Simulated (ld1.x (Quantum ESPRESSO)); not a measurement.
# Ge: generating and testing an ultrasoft potential, part 2 of 2

Aim: build the potential from the settings below, then test how well it stands in for the atom: other configurations, scattering, ghost states and the plane-wave cutoff that it needs.

ld1.x (Quantum ESPRESSO) 7.5; PBE, scalar-relativistic. Earlier steps stand in the parts before.

## Step 3: Configuration tests

Ge.test.in

```
 &input
   title='Ge', zed=32., rel=1, dft='PBE', iswitch=2,
   config='[Ar] 3d10 4s2 4p1'
 /
 &test
   file_pseudo='Ge.UPF', nconf=8,
   configts(1)='3d10 4s2 4p1',
   configts(2)='3d10 4s2 4p2',
   configts(3)='3d10 4s2 4p0',
   configts(4)='3d10 4s1 4p0',
   configts(5)='3d10 4s0 4p4',
   configts(6)='3d9 4s2 4p2',
   configts(7)='3d9 4s2 4p3',
   configts(8)='3d10 4s1 4p2'
 /
```

Launch:

```console
$ ld1.x < Ge.test.in > Ge.test.out
```

Ge.test.out, the pseudopotential blocks, each with the warnings that came before it:

```text
     ---------------------- Testing the pseudopotential ----------------------

     Ge
     scalar relativistic calculation

     atomic number is 32.00   valence charge is 14.00
     dft =PBE   lsd =0 sic =0 latt =0  beta=0.20 tr2=1.0E-14
     mesh =1207 r(mesh) = 100.41023 xmin = -7.00 dx = 0.01250

     n l     nl             e AE (Ry)        e PS (Ry)    De AE-PS (Ry)
     3 2     3D   1(10.00)       -2.81637       -2.81637        0.00000
     1 0     4S   1( 2.00)       -1.45956       -1.45957        0.00000
     2 1     4P   1( 1.00)       -0.82628       -0.82628        0.00000

     eps = 1.6E-15  iter = 14

     Etot =   -4197.122869 Ry,   -2098.561434 Ha,  -57104.765750 eV
     Etotps =  -181.609364 Ry,     -90.804682 Ha,   -2470.921271 eV

     Ekin =      39.223962 Ry,      19.611981 Ha,     533.669196 eV
     Encl =    -398.663565 Ry,    -199.331783 Ha,   -5424.094127 eV
     Ehrt =     156.355671 Ry,      78.177835 Ha,    2127.327273 eV
     Ecxc =     -22.386253 Ry,     -11.193127 Ha,    -304.580490 eV
     Epseu=      43.860821 Ry,      21.930411 Ha,     596.756876 eV

     ---------------------- End of pseudopotential test ----------------------

     ---------------------- Testing the pseudopotential ----------------------

     Ge
     scalar relativistic calculation

     atomic number is 32.00   valence charge is 14.00
     dft =PBE   lsd =0 sic =0 latt =0  beta=0.20 tr2=1.0E-14
     mesh =1207 r(mesh) = 100.41023 xmin = -7.00 dx = 0.01250

     n l     nl             e AE (Ry)        e PS (Ry)    De AE-PS (Ry)
     3 2     3D   1(10.00)       -2.15431       -2.15834        0.00402
     1 0     4S   1( 2.00)       -0.86222       -0.86233        0.00011
     2 1     4P   1( 2.00)       -0.28630       -0.28631        0.00001

     eps = 7.6E-15  iter = 38

     Etot =   -4197.669992 Ry,   -2098.834996 Ha,  -57112.209742 eV
     Etotps =  -182.156572 Ry,     -91.078286 Ha,   -2478.366421 eV
     dEtot_ae =      -0.547123 Ry
     dEtot_ps =      -0.547208 Ry,   Delta E=       0.000085 Ry

     Ekin =      39.674466 Ry,      19.837233 Ha,     539.798613 eV
     Encl =    -407.884497 Ry,    -203.942249 Ha,   -5549.551301 eV
     Ehrt =     165.064954 Ry,      82.532477 Ha,    2245.823114 eV
     Ecxc =     -22.816494 Ry,     -11.408247 Ha,    -310.434214 eV
     Epseu=      43.804999 Ry,      21.902499 Ha,     595.997367 eV

     ---------------------- End of pseudopotential test ----------------------

     ---------------------- Testing the pseudopotential ----------------------

     Ge
     scalar relativistic calculation

     atomic number is 32.00   valence charge is 14.00
     dft =PBE   lsd =0 sic =0 latt =0  beta=0.20 tr2=1.0E-14
     mesh =1207 r(mesh) = 100.41023 xmin = -7.00 dx = 0.01250

     n l     nl             e AE (Ry)        e PS (Ry)    De AE-PS (Ry)
     3 2     3D   1(10.00)       -3.61570       -3.60925       -0.00645  !
     1 0     4S   1( 2.00)       -2.14976       -2.14901       -0.00076
     2 1     4P   1( 0.00)       -1.45571       -1.45518       -0.00053

     eps = 5.2E-15  iter = 38

     Etot =   -4195.988126 Ry,   -2097.994063 Ha,  -57089.326796 eV
     Etotps =  -180.474637 Ry,     -90.237319 Ha,   -2455.482530 eV
     dEtot_ae =       1.134742 Ry
     dEtot_ps =       1.134727 Ry,   Delta E=       0.000016 Ry

     Ekin =      38.464569 Ry,      19.232284 Ha,     523.337118 eV
     Encl =    -387.518025 Ry,    -193.759013 Ha,   -5272.451330 eV
     Ehrt =     146.584257 Ry,      73.292128 Ha,    1994.380417 eV
     Ecxc =     -21.888964 Ry,     -10.944482 Ha,    -297.814521 eV
     Epseu=      43.883526 Ry,      21.941763 Ha,     597.065785 eV

     ---------------------- End of pseudopotential test ----------------------

     ---------------------- Testing the pseudopotential ----------------------

     Ge
     scalar relativistic calculation

     atomic number is 32.00   valence charge is 14.00
     dft =PBE   lsd =0 sic =0 latt =0  beta=0.20 tr2=1.0E-14
     mesh =1207 r(mesh) = 100.41023 xmin = -7.00 dx = 0.01250

     n l     nl             e AE (Ry)        e PS (Ry)    De AE-PS (Ry)
     3 2     3D   1(10.00)       -4.63739       -4.63324       -0.00415
     1 0     4S   1( 1.00)       -2.97339       -2.96843       -0.00496
     2 1     4P   1( 0.00)       -2.20993       -2.20566       -0.00427

     eps = 2.7E-15  iter = 58

     Etot =   -4193.431031 Ry,   -2096.715516 Ha,  -57054.535744 eV
     Etotps =  -177.919675 Ry,     -88.959838 Ha,   -2420.720505 eV
     dEtot_ae =       3.691837 Ry
     dEtot_ps =       3.689688 Ry,   Delta E=       0.002149 Ry

     Ekin =      38.259100 Ry,      19.129550 Ha,     520.541576 eV
     Encl =    -372.948728 Ry,    -186.474364 Ha,   -5074.225938 eV
     Ehrt =     134.914550 Ry,      67.457275 Ha,    1835.605966 eV
     Ecxc =     -21.240945 Ry,     -10.620473 Ha,    -288.997784 eV
     Epseu=      43.096347 Ry,      21.548174 Ha,     586.355674 eV

     ---------------------- End of pseudopotential test ----------------------

     ---------------------- Testing the pseudopotential ----------------------

     Ge
     scalar relativistic calculation

     atomic number is 32.00   valence charge is 14.00
     dft =PBE   lsd =0 sic =0 latt =0  beta=0.20 tr2=1.0E-14
     mesh =1207 r(mesh) = 100.41023 xmin = -7.00 dx = 0.01250

     n l     nl             e AE (Ry)        e PS (Ry)    De AE-PS (Ry)
     3 2     3D   1(10.00)       -2.40106       -2.42021        0.01915  !
     1 0     4S   1( 0.00)       -0.99555       -0.99541       -0.00014
     2 1     4P   1( 4.00)       -0.38263       -0.38252       -0.00011

     eps = 3.5E-15  iter = 61

     Etot =   -4196.479660 Ry,   -2098.239830 Ha,  -57096.014458 eV
     Etotps =  -180.966044 Ry,     -90.483022 Ha,   -2462.168466 eV
     dEtot_ae =       0.643208 Ry
     dEtot_ps =       0.643319 Ry,   Delta E=      -0.000111 Ry

     Ekin =      41.007692 Ry,      20.503846 Ha,     557.938075 eV
     Encl =    -404.014554 Ry,    -202.007277 Ha,   -5496.898032 eV
     Ehrt =     161.951930 Ry,      80.975965 Ha,    2203.468263 eV
     Ecxc =     -22.603848 Ry,     -11.301924 Ha,    -307.541017 eV
     Epseu=      42.692735 Ry,      21.346367 Ha,     580.864245 eV

     ---------------------- End of pseudopotential test ----------------------

     BEWARE! Errors in PS-KS equations
     Warning: n=1, l=0 expected 0 nodes, found 2
     Warning: n=2, l=1 expected 0 nodes, found 1
     Warning: n=3, l=2 expected 0 nodes, found 1
     ---------------------- Testing the pseudopotential ----------------------

     Ge
     scalar relativistic calculation

     atomic number is 32.00   valence charge is 14.00
     dft =PBE   lsd =0 sic =0 latt =0  beta=0.20 tr2=1.0E-14
     mesh =1207 r(mesh) = 100.41023 xmin = -7.00 dx = 0.01250

     n l     nl             e AE (Ry)        e PS (Ry)    De AE-PS (Ry)
     3 2     3D   1( 9.00)       -3.58009       -1.13724       -2.44285  !
     1 0     4S   1( 2.00)       -1.67091       -0.59200       -1.07891  !
     2 1     4P   1( 2.00)       -0.96867       -0.36405       -0.60462  !

     eps = 7.6E-15  iter = 89

     Etot =   -4194.826643 Ry,   -2097.413321 Ha,  -57073.524006 eV
     Etotps =   -12.147262 Ry,      -6.073631 Ha,    -165.271914 eV
     dEtot_ae =       2.296226 Ry
     dEtot_ps =     169.462102 Ry,   Delta E=    -167.165876 Ry

     Ekin =     -12.147262 Ry,      -6.073631 Ha,    -165.271914 eV
     Encl =       0.000000 Ry,       0.000000 Ha,       0.000000 eV
     Ehrt =       0.000000 Ry,       0.000000 Ha,       0.000000 eV
     Ecxc =       0.000000 Ry,       0.000000 Ha,       0.000000 eV

     ---------------------- End of pseudopotential test ----------------------

     BEWARE! Errors in PS-KS equations
     ---------------------- Testing the pseudopotential ----------------------

     Ge
     scalar relativistic calculation

     atomic number is 32.00   valence charge is 14.00
     dft =PBE   lsd =0 sic =0 latt =0  beta=0.20 tr2=1.0E-14
     mesh =1207 r(mesh) = 100.41023 xmin = -7.00 dx = 0.01250

     n l     nl             e AE (Ry)        e PS (Ry)    De AE-PS (Ry)
     3 2     3D   1( 9.00)       -2.87521       -5.03453        2.15932  !
     1 0     4S   1( 2.00)       -1.03148       -0.36807       -0.66342  !
     2 1     4P   1( 3.00)       -0.37973       -0.11111       -0.26863  !

     eps = 4.9E-15  iter =102

     Etot =   -4195.492471 Ry,   -2097.746235 Ha,  -57082.583060 eV
     Etotps =   -46.380197 Ry,     -23.190099 Ha,    -631.034728 eV
     dEtot_ae =       1.630398 Ry
     dEtot_ps =     135.229167 Ry,   Delta E=    -133.598769 Ry

     Ekin =     -46.380197 Ry,     -23.190099 Ha,    -631.034728 eV
     Encl =       0.000000 Ry,       0.000000 Ha,       0.000000 eV
     Ehrt =       0.000000 Ry,       0.000000 Ha,       0.000000 eV
     Ecxc =       0.000000 Ry,       0.000000 Ha,       0.000000 eV

     ---------------------- End of pseudopotential test ----------------------

     ---------------------- Testing the pseudopotential ----------------------

     Ge
     scalar relativistic calculation

     atomic number is 32.00   valence charge is 14.00
     dft =PBE   lsd =0 sic =0 latt =0  beta=0.20 tr2=1.0E-14
     mesh =1207 r(mesh) = 100.41023 xmin = -7.00 dx = 0.01250

     n l     nl             e AE (Ry)        e PS (Ry)    De AE-PS (Ry)
     3 2     3D   1(10.00)       -2.94373       -2.95176        0.00803  !
     1 0     4S   1( 1.00)       -1.53157       -1.53136       -0.00021
     2 1     4P   1( 2.00)       -0.88375       -0.88359       -0.00016

     eps = 6.9E-15  iter = 65

     Etot =   -4196.482228 Ry,   -2098.241114 Ha,  -57096.049396 eV
     Etotps =  -180.968694 Ry,     -90.484347 Ha,   -2462.204515 eV
     dEtot_ae =       0.640640 Ry
     dEtot_ps =       0.640670 Ry,   Delta E=      -0.000030 Ry

     Ekin =      39.916872 Ry,      19.958436 Ha,     543.096713 eV
     Encl =    -396.660674 Ry,    -198.330337 Ha,   -5396.843407 eV
     Ehrt =     154.766992 Ry,      77.383496 Ha,    2105.712199 eV
     Ecxc =     -22.263083 Ry,     -11.131541 Ha,    -302.904673 eV
     Epseu=      43.271199 Ry,      21.635599 Ha,     588.734654 eV

     ---------------------- End of pseudopotential test ----------------------
```

2 tests gave no usable energy difference (3d9 4s2 4p2; 3d9 4s2 4p3).

Excitation and ionisation energies from 3d10 4s2 4p1, with the error of the potential.

```csv
valence configuration,charge,ΔE all-electron (eV),error AE − PS (meV)
3d10 4s2 4p2,0,-7.444,+1.2
3d10 4s2 4p0,+2,15.439,+0.2
3d10 4s1 4p0,+3,50.230,+29
3d10 4s0 4p4,0,8.751,-1.5
3d10 4s1 4p2,+1,8.716,-0.4
```

## Step 4: Logarithmic derivatives

Taken from the files of the generation run. The phase is arctan(r·u′/u) with u = r·R, unwrapped, with energies in Ry. A pole is an energy at which the radial function vanishes at the test radius. The pseudo phase is shifted by a multiple of π to meet the all-electron one at the reference energy. Levels narrower than the energy grid can be missing from the poles. The last column is the largest difference on the grid between −1 and +1 Ry.

| channel | radius (bohr) | reference (Ry) | poles AE | poles PS | window around the reference with phases within 0.05 rad (Ry) | largest difference near zero (rad) |
| --- | --- | --- | --- | --- | --- | --- |
| s | 2.56 | -1.46 | -0.52 | -0.53 | the whole range | 0.000 |
| p | 2.56 | -0.83 | 0.63 | 0.63 | below 3.3 | 0.000 |
| d | 2.56 | -2.82 | -2.80, 2.67 | -2.80, 0.24, 4.41 | below -0.7 | 2.437 |

Phases (rad) along the scan:

| E (Ry) | d AE | d PS | p AE | p PS |
| --- | --- | --- | --- | --- |
| -5.00 | 1.386 | 1.387 | 1.369 | 1.368 |
| -4.48 | 1.374 | 1.375 | 1.352 | 1.352 |
| -3.96 | 1.358 | 1.359 | 1.331 | 1.331 |
| -3.44 | 1.335 | 1.337 | 1.303 | 1.302 |
| -2.92 | 1.226 | 1.230 | 1.262 | 1.261 |
| -2.40 | -1.818 | -1.813 | 1.194 | 1.194 |
| -1.88 | -1.867 | -1.859 | 1.062 | 1.062 |
| -1.36 | -1.928 | -1.911 | 0.690 | 0.689 |
| -0.84 | -2.028 | -1.990 | -0.545 | -0.545 |
| -0.32 | -2.235 | -2.133 | -1.271 | -1.271 |
| 0.20 | -2.818 | -3.001 | -1.483 | -1.483 |
| 0.72 | -3.895 | -6.137 | -1.586 | -1.585 |
| 1.24 | -4.380 | -7.038 | -1.657 | -1.657 |
| 1.76 | -4.563 | -7.446 | -1.722 | -1.722 |
| 2.28 | -4.661 | -7.621 | -1.798 | -1.800 |
| 2.80 | -4.727 | -7.715 | -1.912 | -1.923 |
| 3.32 | -4.782 | -7.775 | -2.143 | -2.197 |
| 3.84 | -4.838 | -7.818 | -2.804 | -3.118 |
| 4.36 | -4.906 | -7.851 | -3.877 | -4.140 |
| 4.88 | -5.013 | -7.880 | -4.306 | -4.447 |

## Step 5: Cutoff and ghost test in a Bessel basis

A separate test, outside the generator: the pseudo-atom's Hamiltonian at the reference potential is diagonalised in spherical Bessel functions j_l(qr) that vanish at 20 bohr, with q² up to the cutoff.

Even at 400 Ry an occupied level stays 371 mRy from its reference, so no cutoffs are read; the levels have long settled, so the basis size isn't the cause: the level found isn't the valence state, or the test fails for this file. The ghost test is not conclusive.

## Step 6: What came out

This closing draws on all 2 parts.

```
                                                quantity                                         value
                                                 cutoffs                                not determined
                                            bound ghosts                                not determined
                            largest test error (AE − PS)  +29 meV, for 3d10 4s1 4p0 (2 tests unsolved)
largest phase difference near zero energy, channels read                                     2.437 rad
         lowest eigenvalue of the overlap (Bessel basis)                                     0.337 (s)
```

**Reading.** The worst unpolarised test, 3d10 4s1 4p0, is off by 29 meV on 50.2 eV; by total energies transferability rates as fair where solved. That test lies far up in energy; among those under 40 eV, nearer to bonding, the largest error is 1.5 meV. Of the tests 2 gave no usable energy difference, which is a warning in itself. Even at 400 Ry an occupied level stays 371 mRy from its reference, so no cutoffs are read; the levels have long settled, so the basis size isn't the cause: the level found isn't the valence state, or the test fails for this file. Ghosts could not be judged. Of the channels read, d scatters worst near zero energy, by up to 2.44 rad. The pseudo curves have a pole with no partner nearby in the atom's: d at 0.24 Ry. At positive energy that is a spurious or a displaced resonance. All of this concerns the isolated atom, not yet a solid.

Timing: the calculation behind this took 3 s on one thread (processor not recorded).
